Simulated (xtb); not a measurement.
# A workflow on C2H6BCl (SMILES BCCCl)

Aim: a geometry optimisation (GFN-FF), then vibrational wavenumbers of C2H6BCl. 

The calculation is run with xtb 6.7.1.

6 further runs of the same task are left out: 6 set aside as unsound or not needed.

## (1) The system as given

The species is C2H6BCl (10 atoms), meant as a singlet with charge 0. As SMILES, `BCCCl`. Geometry: a rough force-field guess. This is one conformer, not always the lowest. The run starts from this shape.

Bond lengths: B1–C2 1.530 Å, C2–C3 1.500 Å, C3–Cl4 1.835 Å, B1–H5 1.236 Å, B1–H6 1.218 Å, C2–H7 1.103 Å, C2–H8 1.079 Å, C3–H9 1.168 Å, C3–H10 1.137 Å. Some angles: B1–C2–C3 110.9°, C2–C3–Cl4 114.8°, B1–C2–H7 110.7°, B1–C2–H8 109.3°, C3–C2–H7 108.3°, C3–C2–H8 107.7°, C2–B1–H5 121.5°, C2–B1–H6 123.9°, C2–C3–H9 112.4°, C2–C3–H10 110.3°.

## (2) A structure relaxation at GFN-FF (ALPB acetone) (run 1)

Contents of mol.coord:

```
$coord
     -2.236490868495      1.357579247931     -0.402322691933  b
     -0.680490377478     -1.055978958441     -0.065573496525  c
      2.015014966688     -0.440306187038      0.556713316315  c
      3.824238758405      0.959224980860     -2.050163872606  cl
     -3.338957089601      1.827743107738     -2.405999301874  h
     -2.544894172034      2.926429876595      1.253266365852  h
     -0.704300926648     -2.196806619877     -1.810357627391  h
     -1.441861033089     -2.139547918301      1.485135761343  h
      2.191704359341      0.884580798937      2.312457858705  h
      3.073261596479     -2.219483333373      1.132134921263  h
$end
```

Started as:

```bash
$ xtb mol.coord --gff --uhf 0 --json --opt tight --alpb acetone | tee run.log
```

Standard output:

```text
* xtb version 6.7.1
   ID    Z sym.   atoms
    1    5 b      1
    2    6 c      2, 3
    3   17 cl     4
    4    1 h      5-10

           -------------------------------------------------
          |                Calculation Setup                |
           -------------------------------------------------

          program call               : xtb mol.coord --gff --uhf 0 --json --opt tight --alpb acetone
          coordinate file            : mol.coord
          omp threads                :                     1

          ==================== Thresholds ====================
          CN  :   150.00000
          rep :   500.00000
          disp:  2500.00000
          HB1 :   250.00000
          HB2 :   450.00000

          Pauling EN used:
          Z : 1  EN :  2.20
          Z : 5  EN :  2.04
          Z : 6  EN :  2.55
          Z :17  EN :  3.16
          electric field strengths (au): 0.000

           -------------------------------------------------
          |           Force Field Initialization            |
           -------------------------------------------------

          distances ...
          ----------------------------------------
          generating topology and atomic info file ...
          pair mat ...
          computing topology distances matrix with Floyd-Warshall algo ...
          making topology EEQ charges ...
          #fragments for EEQ constrain: 1
          ----------------------------------------
          generating topology and atomic info file ...
          pair mat ...
          computing topology distances matrix with Floyd-Warshall algo ...
          making topology EEQ charges ...
          #fragments for EEQ constrain: 1
          rings ...
          # BATM   42
          # H in HB   2

  atom   neighbors  erfCN metchar sp-hybrid imet pi  qest     coordinates
    1  b       3    2.71   0.06         2    0    0  -0.060   -2.236491    1.357579   -0.402323
    2  c       4    3.49   0.00         3    0    0  -0.032   -0.680490   -1.055979   -0.065573
    3  c       4    3.47   0.00         3    0    0  -0.004    2.015015   -0.440306    0.556713
[... 6 lines of this table left out ...]
   10  h       1    0.96   0.01         0    0    0   0.043    3.073262   -2.219483    1.132135

          #atoms :   10
          #bonds :   9
          #angl  :   15
          #tors  :   15
          #nmol  :   1
          #optfrag :   1
           -------------------------------------------------
          |                   G F N - F F                   |
          |          A general generic force-field          |
          |                  Version 1.0.3                  |
           -------------------------------------------------
      * Solvation model:               ALPB
        Solvent                        acetone
        Parameter file                 internal GFN-FF/ALPB
        Dielectric constant                2.0700E+01
        Reference state                gsolv [1 M gas/solution]
        Free energy shift                  6.0874E-03 Eh       3.8199E+00 kcal/mol
        Temperature                        2.9815E+02 K
        Density                            7.9000E-01 kg/L
        Solvent mass                       5.8080E+01 g/mol
        Interaction kernel             P16
        Born radius scaling (c1)           2.0623E+00
        Born radii integrator          GBOBC
        Born offset                        0.0000E+00 a0       0.0000E+00 AA
        H-bond correction              true
        Ion screening                  false
        Surface tension                    1.0000E-05 Eh       1.5569E+01 dyn/cm
        Grid points                               230 per atom
          Number of HB bonds (bound hydrogen)     0
          Number of HB bonds (unbound hydrogen)   0
          Number of XB bonds                      0

 E+G (total)                   0 d,  0 h,  0 min,  0.000 sec
 distance/D3 list               ...        0 min,  0.000 sec (  0.529%)
 non bonded repulsion           ...        0 min,  0.000 sec (  5.808%)
 dCN                            ...        0 min,  0.000 sec (  1.939%)
 EEQ energy and q               ...        0 min,  0.000 sec (  5.189%)
 D3                             ...        0 min,  0.000 sec (  8.653%)
 EEQ gradient                   ...        0 min,  0.000 sec (  8.104%)
 bonds                          ...        0 min,  0.000 sec (  4.279%)
 bend and torsion               ...        0 min,  0.000 sec (  7.757%)
 bonded ATM                     ...        0 min,  0.000 sec (  2.850%)
 HB/XB (incl list setup)        ...        0 min,  0.000 sec (  4.380%)
 GBSA                           ...        0 min,  0.000 sec ( 54.223%)

[... 3 lines left out ...]
         :: total energy              -1.168876094719 Eh    ::
[... 49 lines left out ...]
          :   energy convergence         0.1000000E-05 Eh   :
          :   grad. convergence          0.8000000E-03 Eh/α :
[... 20 lines left out ...]
 * total energy  :    -1.1688761 Eh     change        0.0000000E+00 Eh
[... 8 lines left out ...]
 * total energy  :    -1.1767573 Eh     change       -0.7881168E-02 Eh
[... 8 lines left out ...]
 * total energy  :    -1.1786652 Eh     change       -0.1907900E-02 Eh
[... 8 lines left out ...]
 * total energy  :    -1.1789273 Eh     change       -0.2621363E-03 Eh
[... 8 lines left out ...]
 * total energy  :    -1.1791417 Eh     change       -0.2143824E-03 Eh
[... 8 lines left out ...]
 * total energy  :    -1.1792319 Eh     change       -0.9018000E-04 Eh
[... 8 lines left out ...]
 * total energy  :    -1.1793129 Eh     change       -0.8106554E-04 Eh
[... 8 lines left out ...]
 * total energy  :    -1.1794084 Eh     change       -0.9548973E-04 Eh
[... 8 lines left out ...]
 * total energy  :    -1.1795399 Eh     change       -0.1314998E-03 Eh
[... 8 lines left out ...]
 * total energy  :    -1.1795548 Eh     change       -0.1486924E-04 Eh
[... 8 lines left out ...]
 * total energy  :    -1.1795698 Eh     change       -0.1501022E-04 Eh
[... 8 lines left out ...]
 * total energy  :    -1.1795776 Eh     change       -0.7837553E-05 Eh
[... 8 lines left out ...]
 * total energy  :    -1.1795826 Eh     change       -0.5004691E-05 Eh
[... 8 lines left out ...]
 * total energy  :    -1.1795845 Eh     change       -0.1847553E-05 Eh
[... 8 lines left out ...]
 * total energy  :    -1.1795860 Eh     change       -0.1523891E-05 Eh
[... 8 lines left out ...]
 * total energy  :    -1.1795876 Eh     change       -0.1551680E-05 Eh
[... 8 lines left out ...]
 * total energy  :    -1.1795904 Eh     change       -0.2883639E-05 Eh
[... 8 lines left out ...]
 * total energy  :    -1.1795966 Eh     change       -0.6154952E-05 Eh
[... 8 lines left out ...]
 * total energy  :    -1.1796036 Eh     change       -0.7047347E-05 Eh
[... 8 lines left out ...]
 * total energy  :    -1.1796132 Eh     change       -0.9531848E-05 Eh
[... 19 lines left out ...]
 * total energy  :    -1.1796372 Eh     change       -0.2406829E-04 Eh
[... 8 lines left out ...]
 * total energy  :    -1.1796439 Eh     change       -0.6681083E-05 Eh
[... 8 lines left out ...]
 * total energy  :    -1.1796495 Eh     change       -0.5552469E-05 Eh
[... 8 lines left out ...]
 * total energy  :    -1.1796527 Eh     change       -0.3244994E-05 Eh
[... 8 lines left out ...]
 * total energy  :    -1.1796556 Eh     change       -0.2885810E-05 Eh
[... 8 lines left out ...]
 * total energy  :    -1.1796591 Eh     change       -0.3459341E-05 Eh
[... 8 lines left out ...]
 * total energy  :    -1.1796634 Eh     change       -0.4309083E-05 Eh
[... 8 lines left out ...]
 * total energy  :    -1.1796684 Eh     change       -0.4989929E-05 Eh
[... 8 lines left out ...]
 * total energy  :    -1.1796737 Eh     change       -0.5368598E-05 Eh
[... 8 lines left out ...]
 * total energy  :    -1.1796798 Eh     change       -0.6087944E-05 Eh
[... 8 lines left out ...]
 * total energy  :    -1.1796868 Eh     change       -0.6954174E-05 Eh
[... 8 lines left out ...]
 * total energy  :    -1.1796959 Eh     change       -0.9125911E-05 Eh
[... 8 lines left out ...]
 * total energy  :    -1.1797089 Eh     change       -0.1297654E-04 Eh
[... 8 lines left out ...]
 * total energy  :    -1.1797160 Eh     change       -0.7093298E-05 Eh
[... 8 lines left out ...]
 * total energy  :    -1.1797279 Eh     change       -0.1192620E-04 Eh
[... 8 lines left out ...]
 * total energy  :    -1.1797368 Eh     change       -0.8870303E-05 Eh
[... 8 lines left out ...]
 * total energy  :    -1.1797415 Eh     change       -0.4764527E-05 Eh
[... 8 lines left out ...]
 * total energy  :    -1.1797430 Eh     change       -0.1469076E-05 Eh
[... 8 lines left out ...]
 * total energy  :    -1.1797440 Eh     change       -0.1030600E-05 Eh
[... 8 lines left out ...]
 * total energy  :    -1.1797448 Eh     change       -0.7383862E-06 Eh
[... 4 lines left out ...]
   *** GEOMETRY OPTIMIZATION CONVERGED AFTER 40 ITERATIONS ***
[... 2 lines left out ...]
 total energy gain   :        -0.0108687 Eh       -6.8202 kcal/mol
[... 14 lines left out ...]
================
 final structure:
================
$coord
       -2.39522423921989        1.23236471270176       -0.47484290817276      b
       -0.70541878690759       -1.12607957256797        0.08777930728991      c
        2.01398348499888       -0.41618002152378        0.49903205514784      c
[... 6 lines of this table left out ...]
        3.17410293306457       -2.06173915771029        0.96602520096083      h
$end

 Bond Distances (Angstroems)
 ---------------------------
B1-C2=1.5639         B1-H5=1.1671         B1-H6=1.1677         C2-B1=1.5639         C2-C3=1.5031         C2-H7=1.0935
C2-H8=1.0947         C3-C2=1.5031         C3-Cl4=1.7575        C3-H9=1.0927         C3-H10=1.0937        Cl4-C3=1.7575
H5-B1=1.1671         H6-B1=1.1677         H7-C2=1.0935         H8-C2=1.0947         H9-C3=1.0927         H10-C3=1.0937
 B  H  Rav=1.1674 sigma=0.0003  Rmin=1.1671  Rmax=1.1677     2
 C  H  Rav=1.0936 sigma=0.0007  Rmin=1.0927  Rmax=1.0947     4
 C  B  Rav=1.5639 sigma=0.0000  Rmin=1.5639  Rmax=1.5639     1
 C  C  Rav=1.5031 sigma=0.0000  Rmin=1.5031  Rmax=1.5031     1
 Cl C  Rav=1.7575 sigma=0.0000  Rmin=1.7575  Rmax=1.7575     1

 selected bond angles (degree)
 --------------------
H5-B1-C2=117.46                H6-B1-C2=118.09                H6-B1-H5=113.90                C3-C2-B1=112.06
H7-C2-B1=106.59                H7-C2-C3=110.64                H8-C2-B1=108.26                H8-C2-C3=111.96
H8-C2-H7=107.06                Cl4-C3-C2=110.39               H9-C3-C2=110.90                H9-C3-Cl4=108.14
H10-C3-C2=111.78               H10-C3-Cl4=108.26              H10-C3-H9=107.22

 selected dihedral angles (degree)
 ---------------------------------
C3-C2-B1-H5= 63.20            C3-C2-B1-H6=280.56            H7-C2-B1-H5=302.03            H7-C2-B1-H6=159.39
H8-C2-B1-H5=187.15            H8-C2-B1-H6= 44.52            Cl4-C3-C2-B1=298.29           Cl4-C3-C2-H7= 57.09
Cl4-C3-C2-H8=176.43           H9-C3-C2-B1= 58.13            H9-C3-C2-H7=176.94            H9-C3-C2-H8=296.27
H10-C3-C2-B1=177.73           H10-C3-C2-H7=296.53           H10-C3-C2-H8= 55.87
           -------------------------------------------------
          |                Final Singlepoint                |
           -------------------------------------------------
         :::::::::::::::::::::::::::::::::::::::::::::::::::::
         ::                     SUMMARY                     ::
         :::::::::::::::::::::::::::::::::::::::::::::::::::::
         :: total energy              -1.179744775433 Eh    ::
         :: total w/o Gsolv           -1.172773416432 Eh    ::
         :: total w/o Gsasa/hb        -1.173465188852 Eh    ::
         :: gradient norm              0.000339986091 Eh/a0 ::
         ::.................................................::
         :: bond energy               -1.213469300314 Eh    ::
         :: angle energy               0.000651114815 Eh    ::
         :: torsion energy             0.000477589066 Eh    ::
         :: repulsion energy           0.053713160543 Eh    ::
         :: electrostat energy        -0.009005969958 Eh    ::
         :: dispersion energy         -0.004317003683 Eh    ::
         :: HB energy                  0.000000000000 Eh    ::
         :: XB energy                  0.000000000000 Eh    ::
         :: bonded atm energy         -0.000823006900 Eh    ::
         :: external energy            0.000000000000 Eh    ::
         :: -> Gsolv                  -0.006971359001 Eh    ::
         ::    -> Gborn               -0.000691772420 Eh    ::
         ::    -> Gsasa               -0.011978086329 Eh    ::
         ::    -> Ghb                 -0.000388922908 Eh    ::
         ::    -> Gshift               0.006087422655 Eh    ::
         :: add. restraining           0.000000000000 Eh    ::
         :: total charge               0.000000000000 e     ::
         :::::::::::::::::::::::::::::::::::::::::::::::::::::

           -------------------------------------------------
          |                Property Printout                |
           -------------------------------------------------

molecular dipole:
                 x           y           z       tot (Debye)
 q only:       -0.620      -0.236       0.547       2.185
           -------------------------------------------------
          |                Geometry Summary                 |
           -------------------------------------------------

      molecular mass/u    :       76.3330819
   center of mass at/Å    :        0.7181586       0.2039061      -0.5205079
  moments of inertia/u·Å² :        0.4257653E+02   0.1329886E+03   0.1585567E+03
rotational constants/cm⁻¹ :        0.3959372E+00   0.1267599E+00   0.1063193E+00

 * 9 selected distances

     #   Z          #   Z                                           value/Å
     1   5 b        2   6 c                                       1.5639176
     2   6 c        3   6 c                                       1.5031089
     3   6 c        4  17 cl                                      1.7575240 (max)
     1   5 b        5   1 h                                       1.1670640
     1   5 b        6   1 h                                       1.1677191
     2   6 c        7   1 h                                       1.0934847
     2   6 c        8   1 h                                       1.0946552
     3   6 c        9   1 h                                       1.0926727 (min)
     3   6 c       10   1 h                                       1.0937243

 * 5 distinct bonds (by element types)

   Z      Z             #   av. dist./Å        max./Å        min./Å
   1 H    5 B           2     1.1673916     1.1677191     1.1670640
   1 H    6 C           4     1.0936342     1.0946552     1.0926727
   5 B    6 C           1     1.5639176     1.5639176     1.5639176
   6 C    6 C           1     1.5031089     1.5031089     1.5031089
   6 C   17 Cl          1     1.7575240     1.7575240     1.7575240

optimized geometry written to: xtbopt.coord

           -------------------------------------------------
          | TOTAL ENERGY               -1.179744775433 Eh   |
          | GRADIENT NORM               0.000339986091 Eh/α |
           -------------------------------------------------
########################################################################
[WARNING] Runtime exception occurred
-1- gfnff_setup: Could not read topology file.
########################################################################

------------------------------------------------------------------------
------------------------------------------------------------------------
 total:
 * wall-time:     0 d,  0 h,  0 min,  0.009 sec
 *  cpu-time:     0 d,  0 h,  0 min,  0.009 sec
 * ratio c/w:     0.995 speedup
 SCF:
 * wall-time:     0 d,  0 h,  0 min,  0.000 sec
 *  cpu-time:     0 d,  0 h,  0 min,  0.000 sec
 * ratio c/w:     0.998 speedup
 ANC optimizer:
 * wall-time:     0 d,  0 h,  0 min,  0.006 sec
 *  cpu-time:     0 d,  0 h,  0 min,  0.006 sec
 * ratio c/w:     0.993 speedup
```

Standard error:

```text
normal termination of xtb
```

Wall time 0.03 s (1 thread of Intel Xeon 6975P-C (Granite Rapids), shared host).

Step by step:

| step | energy from the first frame kept (eV) |
| --- | --- |
| 0 | 0.0000 |
| 2 | -0.2664 |
| 4 | -0.2793 |
| 6 | -0.2840 |
| 8 | -0.2902 |
| 10 | -0.2910 |
| 12 | -0.2913 |
| 14 | -0.2914 |
| 16 | -0.2916 |
| 18 | -0.2919 |
| 20 | -0.2928 |
| 22 | -0.2932 |
| 24 | -0.2933 |
| 26 | -0.2935 |
| 28 | -0.2938 |
| 30 | -0.2942 |
| 32 | -0.2948 |
| 34 | -0.2953 |
| 36 | -0.2957 |
| 38 | -0.2957 |
| 39 | -0.2958 |

After the run. Bond lengths: B1–C2 1.564 Å, C2–C3 1.503 Å, C3–Cl4 1.758 Å, B1–H5 1.167 Å, B1–H6 1.168 Å, C2–H7 1.093 Å, C2–H8 1.095 Å, C3–H9 1.093 Å, C3–H10 1.094 Å. Some angles: B1–C2–C3 112.1°, C2–C3–Cl4 110.4°, B1–C2–H7 106.6°, B1–C2–H8 108.3°, C3–C2–H7 110.6°, C3–C2–H8 112.0°, C2–B1–H5 117.5°, C2–B1–H6 118.1°, C2–C3–H9 110.9°, C2–C3–H10 111.8°.

(Part 1 of 2 ends here.)
